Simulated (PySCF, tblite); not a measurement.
# C4H8BBrO2: geometry, infrared bands and NMR shifts

Aim: predict the infrared bands and NMR shifts of C4H8BBrO2 (`C=C[C@@H](OC)OBBr`).

Computed with tblite 0.8.0 and PySCF 2.14.0, with density-fitted response routines of our own, on a single molecule in the gas phase. Atoms count from 0, in the outputs and in this text.

## Step 1: The starting structure

16 atoms, charge 0, multiplicity 1; geometry from: force field or distance geometry start.

Bonds of the start (Å): C0–C1 1.34, C1–C2 1.52, C2–O3 1.42, O3–C4 1.41, C2–O5 1.40, O5–B6 1.48, B6–Br7 2.01, C0–H8 1.08, C0–H9 1.08, C1–H10 1.08, C2–H11 1.12, C4–H12 1.11, C4–H13 1.12, C4–H14 1.11, B6–H15 1.19.

## Step 2: Optimising the geometry with GFN2-xTB

Job settings and geometry (Å):

```
{"job": {"kind": "relax", "xc": "GFN2-xTB", "basis": "xTB"}, "charge": 0, "multiplicity": 1}
C      0.666500     0.576900    -2.366700
C     -0.197600    -0.023800    -1.543800
C      0.121800    -0.172600    -0.062500
O     -0.992500    -0.781900     0.568900
C     -1.891900     0.181400     1.071900
O      1.246900    -0.995100     0.061800
B      1.759100    -0.921100     1.443900
Br     3.160600     0.427300     1.940400
H      1.603200     0.981900    -2.002900
H      0.409500     0.673800    -3.414400
H     -1.131000    -0.417600    -1.930400
H      0.322500     0.860700     0.324000
H     -2.787500    -0.331400     1.485700
H     -2.231800     0.860500     0.249600
H     -1.431100     0.777300     1.891200
H      1.365600    -1.687400     2.271900
```

Launch:

```
$ OMP_NUM_THREADS=1 python probes_run.py task.json out
```

One launch serves the whole session: the jobs run in the order shown.

Output:

```text
step      E/eV     max force
  0    -710.05949    3.420
  1    -710.34521    2.112
  2    -710.46058    2.693
  3    -710.56552    0.633
  4    -710.59158    0.328
  5    -710.60885    0.401
  6    -710.61884    0.379
  7    -710.63962    0.324
  8    -710.64816    0.242
  9    -710.65710    0.219
 10    -710.66408    0.241
 11    -710.67291    0.250
 12    -710.68472    0.292
 13    -710.70170    0.385
 14    -710.72329    0.406
 15    -710.74720    0.409
 16    -710.76871    0.336
 17    -710.78590    0.321
 18    -710.80040    0.329
 19    -710.81196    0.247
 20    -710.82080    0.193
 21    -710.82834    0.237
 22    -710.83523    0.214
 23    -710.84079    0.158
 24    -710.84595    0.173
 25    -710.85091    0.215
 26    -710.86117    0.293
 27    -710.87435    0.347
 28    -710.89308    0.372
 29    -710.91669    0.422
 30    -710.94717    0.492
 31    -710.97714    0.520
 32    -710.97368    1.137
 33    -711.01796    0.379
 34    -711.03716    0.352
 35    -711.07598    0.514
 36    -711.10116    0.615
 37    -711.13977    0.566
 38    -711.17307    0.361
 39    -711.19328    0.413
 40    -711.21243    0.410
 41    -711.23378    0.391
 42    -711.25815    0.332
 43    -711.27519    0.381
 44    -711.29609    0.580
 45    -711.31350    0.389
 46    -711.32712    0.217
 47    -711.33283    0.178
 48    -711.33721    0.201
 49    -711.34127    0.174
 50    -711.34470    0.172
 51    -711.34839    0.178
 52    -711.35233    0.178
 53    -711.35603    0.159
 54    -711.35885    0.109
 55    -711.36097    0.109
 56    -711.36269    0.111
 57    -711.36416    0.091
 58    -711.36536    0.080
 59    -711.36635    0.075
 60    -711.36734    0.091
 61    -711.36847    0.100
 62    -711.36980    0.119
 63    -711.37135    0.124
 64    -711.37319    0.104
 65    -711.37526    0.135
 66    -711.37748    0.125
 67    -711.37965    0.124
 68    -711.38168    0.122
 69    -711.38349    0.114
 70    -711.38526    0.118
 71    -711.38698    0.108
 72    -711.38911    0.116
 73    -711.39186    0.133
 74    -711.39589    0.207
 75    -711.39983    0.210
 76    -711.40451    0.204
 77    -711.40864    0.200
 78    -711.41507    0.196
 79    -711.42202    0.226
 80    -711.43049    0.221
 81    -711.43781    0.229
 82    -711.44315    0.150
 83    -711.43244    0.628
 84    -711.44939    0.176
 85    -711.45236    0.130
 86    -711.46021    0.185
 87    -711.46268    0.138
 88    -711.46541    0.112
 89    -711.46724    0.100
 90    -711.46939    0.085
 91    -711.47076    0.082
 92    -711.47190    0.054
 93    -711.47272    0.136
 94    -711.47355    0.067
 95    -711.47415    0.067
 96    -711.47506    0.068
 97    -711.47580    0.074
 98    -711.47683    0.062
 99    -711.47751    0.051
100    -711.47789    0.067
101    -711.47828    0.071
102    -711.47873    0.057
103    -711.47922    0.033
104    -711.47939    0.030
105    -711.47955    0.038
106    -711.47976    0.032
107    -711.48009    0.043
108    -711.48051    0.053
109    -711.48087    0.049
110    -711.48121    0.084
111    -711.48154    0.059
112    -711.48223    0.034
113    -711.48277    0.037
114    -711.48331    0.048
115    -711.48358    0.038
116    -711.48371    0.028
117    -711.48379    0.019
118    -711.48384    0.013
119    -711.48386    0.010
```

Along the way: (not every step is listed)

| step | energy from step 0 (eV) | largest force (eV/Å) |
| --- | --- | --- |
| 0 | 0.0000 | 3.4201 |
| 1 | -0.2857 | 2.1122 |
| 2 | -0.4011 | 2.6928 |
| 3 | -0.5060 | 0.6327 |
| 4 | -0.5321 | 0.3284 |
| 5 | -0.5494 | 0.4013 |
| 6 | -0.5593 | 0.3786 |
| 7 | -0.5801 | 0.3244 |
| 8 | -0.5887 | 0.2423 |
| 18 | -0.7409 | 0.3294 |
| 28 | -0.8336 | 0.3717 |
| 38 | -1.1136 | 0.3611 |
| 48 | -1.2777 | 0.2014 |
| 58 | -1.3059 | 0.0802 |
| 68 | -1.3222 | 0.1225 |
| 78 | -1.3556 | 0.1964 |
| 88 | -1.4059 | 0.1122 |
| 98 | -1.4173 | 0.0624 |
| 108 | -1.4210 | 0.0533 |
| 114 | -1.4238 | 0.0477 |
| 115 | -1.4241 | 0.0384 |
| 116 | -1.4242 | 0.0279 |
| 117 | -1.4243 | 0.0193 |
| 118 | -1.4244 | 0.0127 |
| 119 | -1.4244 | 0.0097 |

Close pairs (by a distance rule), those that changed most:

| bond | before (Å) | after (Å) | change (Å) |
| --- | --- | --- | --- |
| O5–B6 | 1.476 | 1.309 | -0.167 |
| B6–Br7 | 2.007 | 1.893 | -0.114 |
| C2–O3 | 1.418 | 1.382 | -0.036 |
| C2–O5 | 1.399 | 1.432 | +0.032 |
| C4–H12 | 1.112 | 1.087 | -0.025 |
| B6–H15 | 1.195 | 1.171 | -0.024 |
| C4–H13 | 1.119 | 1.096 | -0.023 |
| C1–C2 | 1.523 | 1.504 | -0.019 |

The end geometry stands in the next job.

## Step 3: Vibrational analysis with GFN2-xTB

Job settings and geometry (Å):

```
{"job": {"kind": "ir", "xc": "GFN2-xTB", "basis": "xTB"}, "charge": 0, "multiplicity": 1}
C      0.899502     0.486617    -2.281200
C      0.154432    -0.306323    -1.536197
C     -0.200006    -0.005524    -0.106285
O     -1.564852    -0.156706     0.048907
C     -2.070422     0.293735     1.289195
O      0.476918    -0.933046     0.748824
B      1.699356    -0.867813     1.211259
Br     2.849876     0.591953     0.852397
H      1.299706     1.415636    -1.908369
H      1.143865     0.231840    -3.298048
H     -0.247457    -1.241446    -1.895889
H      0.118988     1.018259     0.169622
H     -3.150180     0.179086     1.231679
H     -1.817368     1.347834     1.452902
H     -1.680468    -0.304154     2.118415
H      2.080511    -1.741002     1.891378
```

Output:

```text
mode    cm-1     km/mol
  1      30.4      3.06
  2      76.3      1.49
  3      96.1      1.01
  4     112.1      5.40
  5     167.2      1.09
  6     200.5      6.46
  7     237.8      2.98
  8     318.9      1.50
  9     350.5      7.74
 10     429.5      9.13
 11     495.1     12.25
 12     562.5      9.95
 13     638.7      8.27
 14     677.1     17.68
 15     712.3     88.03
 16     879.0     48.56
 17     914.4      6.71
 18     939.2     78.53
 19    1014.7     18.57
 20    1020.4     63.13
 21    1071.5     83.07
 22    1102.1    106.13
 23    1128.3     43.68
 24    1133.4    110.71
 25    1180.7     33.70
 26    1238.9     26.45
 27    1291.2     36.65
 28    1317.9    217.14
 29    1350.0    189.11
 30    1398.7      0.63
 31    1407.7      6.46
 32    1462.6      8.52
 33    1480.6      5.80
 34    1713.2      0.64
 35    2641.0     94.60
 36    2795.3     61.04
 37    2918.3     39.23
 38    2948.1     31.92
 39    3037.3     13.30
 40    3094.2      4.35
 41    3102.8     11.15
 42    3135.6     26.15
```

The strongest bands and the atoms that carry them (share of the mass-weighted mode):

| cm⁻¹ | km/mol | atoms |
| --- | --- | --- |
| 712 | 88.0 | H15 69 %, B6 28 % |
| 939 | 78.5 | C2 31 %, H9 24 %, H8 11 % |
| 1072 | 83.1 | H15 73 % |
| 1102 | 106.1 | O3 20 %, C4 18 %, C2 15 % |
| 1133 | 110.7 | C2 22 %, O3 20 %, H13 15 %, H14 11 % |
| 1318 | 217.1 | H11 48 %, B6 20 %, O5 18 % |
| 1350 | 189.1 | H11 40 %, B6 29 %, O5 25 % |
| 2641 | 94.6 | H15 92 % |

## Step 4: NMR shieldings: PBE0/pcSseg-1

Same as in step 3 but for these lines:

```diff
@@ -1,2 +1,2 @@
-{"job": {"kind": "ir", "xc": "GFN2-xTB", "basis": "xTB"}, "charge": 0, "multiplicity": 1}
+{"job": {"kind": "nmr", "xc": "PBE0", "basis": "pcSseg-1"}, "charge": 0, "multiplicity": 1}
 C      0.899502     0.486617    -2.281200
```

With the program's defaults for keys left out, this is: GIAO PBE0/pcSseg-1 NMR shielding, non-relativistic, gas phase.

Output:

```text
coarse grid: 63368 points
cycle   1  E = -2905.6200155438  dE = -8.369e-02  |g| = 1.024e+00  |ddm| = 3.553e+00
cycle   2  E = -2905.4969454290  dE =  1.231e-01  |g| = 1.192e+00  |ddm| = 1.229e+00
cycle   3  E = -2905.7246005943  dE = -2.277e-01  |g| = 2.625e-01  |ddm| = 9.158e-01
cycle   4  E = -2905.7354878070  dE = -1.089e-02  |g| = 7.801e-02  |ddm| = 2.027e-01
cycle   5  E = -2905.7366031433  dE = -1.115e-03  |g| = 2.621e-02  |ddm| = 6.996e-02
cycle   6  E = -2905.7367286754  dE = -1.255e-04  |g| = 6.035e-03  |ddm| = 2.042e-02
cycle   7  E = -2905.7367366265  dE = -7.951e-06  |g| = 1.170e-03  |ddm| = 5.249e-03
final grid: 134512 points
cycle   8  E = -2905.7367779703  dE =  2.757e-07  |g| = 1.599e-03  |ddm| = 2.461e-03
cycle   9  E = -2905.7367769913  dE =  9.790e-07  |g| = 2.536e-03  |ddm| = 2.906e-03
cycle  10  E = -2905.7367785676  dE = -1.576e-06  |g| = 2.478e-04  |ddm| = 1.868e-03
cycle  11  E = -2905.7367785811  dE = -1.353e-08  |g| = 3.065e-05  |ddm| = 2.053e-04
cycle  12  E = -2905.7367785813  dE = -1.542e-10  |g| = 1.078e-05  |ddm| = 2.703e-05
converged SCF energy = -2905.7367785813

GIAO shielding tensors (ppm)
atom      isotropic    diamagn.    paramagn.     s11        s22        s33       span
  0 C       58.272     254.674    -196.403    -54.719     63.254    166.280    220.999
  1 C       42.686     255.399    -212.713    -73.814     52.967    148.904    222.719
  2 C       77.498     244.503    -167.005     58.981     73.603     99.911     40.930
  3 O      266.700     396.076    -129.376    209.408    280.402    310.291    100.883
  4 C      128.803     244.666    -115.864     93.258    110.038    183.112     89.854
  5 O       76.693     398.084    -321.391    -60.362     51.305    239.135    299.497
  6 B       62.860     194.152    -131.291     38.699     55.084     94.799     56.100
  7 Br    2317.208    3126.608    -809.400   1745.780   2534.702   2671.142    925.362
  8 H       25.845      32.119      -6.273     21.319     26.091     30.127      8.808
  9 H       26.007      28.515      -2.508     23.516     25.545     28.959      5.443
 10 H       25.509      31.138      -5.629     23.501     24.910     28.117      4.616
 11 H       25.863      33.719      -7.856     21.649     25.501     30.439      8.790
 12 H       27.755      27.894      -0.140     23.613     25.485     34.166     10.554
 13 H       28.434      29.495      -1.061     25.078     26.105     34.119      9.041
 14 H       27.794      29.255      -1.461     23.688     26.234     33.460      9.772
 15 H       26.134      28.820      -2.686     22.045     24.796     31.561      9.517
```

Run time: 38 s. Hardware: 1 thread of Arm Neoverse V1, shared host; peak memory 0.83 GiB.

Shifts follow as δ = σ(reference) − σ, with reference shieldings (ppm) from runs at the same level and on the same kind of geometry: 1H TMS 31.72, 13C TMS 186.9, 17O H2O 336.1, 11B BF3·OEt2 100.1, 79Br HBr 2622. The references are single molecules in the gas phase, so shifts against H2O, NH3, PH3, H3PO4 or CFCl3 are not on the usual liquid scales and can be off by tens of ppm. Atoms listed in one row are averaged.

| atoms | environment | σ (ppm) | δ (ppm) | δ scaled to CDCl3 |
| --- | --- | --- | --- | --- |
| C1 | alkene CH | 42.7 | 144.2 | 138.9 |
| C0 | terminal =CH2 carbon | 58.3 | 128.7 | 123.7 |
| C2 | sp3 carbon bearing two oxygens | 77.5 | 109.4 | 104.9 |
| C4 | methyl carbon bonded to O | 128.8 | 58.1 | 54.8 |
| H10 | hydrogen on an alkene CH | 25.51 | 6.21 | 5.96 |
| H8 | hydrogen on a terminal =CH2 carbon | 25.85 | 5.87 | 5.64 |
| H11 | hydrogen on an sp3 carbon bearing two oxygens | 25.86 | 5.85 | 5.62 |
| H9 | hydrogen on a terminal =CH2 carbon | 26.01 | 5.71 | 5.49 |
| H15 | hydrogen on a boron bonded to Br, O | 26.13 | 5.58 | – |
| H12, H13, H14 | hydrogen on a methyl carbon bonded to O | 27.99 | 3.72 | 3.62 |
| O5 | oxygen bonded to C, B | 76.7 | 259.4 | – |
| O3 | ether oxygen | 266.7 | 69.4 | – |
| B6 | boron bonded to Br, O, H | 62.9 | 37.2 | – |
| Br7 | bromine bonded to B | 2317 | 305 | – |

The scaled column applies a straight-line fit of computed shieldings to shifts measured in CDCl3, with any fitted terms for Cl, Br or S neighbours (root-mean-square error 0.16 ppm for H, 1.9 ppm for C).

Charges from the same density, by scheme (e):

| atoms | Mulliken | IAO | Hirshfeld | ESP fit |
| --- | --- | --- | --- | --- |
| C0 | -0.11 | -0.29 | -0.09 | -0.37 |
| C1 | -0.22 | -0.15 | -0.05 | -0.18 |
| C2 | 0.38 | 0.27 | 0.12 | 0.38 |
| O3 | -0.50 | -0.37 | -0.13 | -0.37 |
| C4 | -0.03 | -0.21 | -0.04 | -0.11 |
| O5 | -0.46 | -0.36 | -0.16 | -0.25 |
| B6 | 0.40 | 0.14 | 0.16 | 0.22 |
| Br7 | -0.26 | -0.06 | -0.06 | -0.15 |

Mayer bond orders: C0–C1 1.97, C1–C2 1.02, C2–O3 0.99, O3–C4 0.91, C2–O5 0.78, O5–B6 1.30, B6–Br7 1.05.

## Step 5: Results

| quantity | value |
| --- | --- |
| strongest single infrared mode (GFN2-xTB) | 1318 cm⁻¹, 217 km/mol |
| zero-point energy (GFN2-xTB) | 74.1 kcal/mol |
| 13C shifts against TMS (PBE0/pcSseg-1) | 144.2, 128.7, 109.4, 58.1 ppm |
| 1H shifts against TMS (PBE0/pcSseg-1, means over atoms taken as alike) | 6.21, 5.87, 5.85, 5.71, 5.58, 3.72 ppm |
| 17O shifts against H2O (PBE0/pcSseg-1) | 259.4, 69.4 ppm |
| 11B shifts against BF3·OEt2 (PBE0/pcSseg-1) | 37.2 ppm |
| 79Br shifts against HBr (PBE0/pcSseg-1) | 305 ppm |

In words: Relaxing lowered the energy by 1.424 eV in 119 steps; the close pair that moved most is O5–B6, from 1.476 to 1.309 Å. No mode is imaginary among the 42: a minimum at this level. The strongest single mode, at 1318 cm⁻¹, has its largest shares on H11, B6 and O5 (the list is cut at 3 atoms). Unscaled tight-binding wavenumbers are off by several per cent, some by more. Its intensities can rank the bands wrongly. C1 (alkene CH) lies farthest downfield among carbon, at 144.2 ppm; the olefinic region. H10 (hydrogen on an alkene CH) lies farthest downfield among hydrogen, at 6.21 ppm; attached to an sp2 carbon and in the plane of the double bond. At PBE0/pcSseg-1: Shielding is most anisotropic at Br7 (span 925 ppm, paramagnetic term -809 ppm). Spin-orbit coupling is left out, which matters for shieldings and couplings at and beside the heavy atoms.
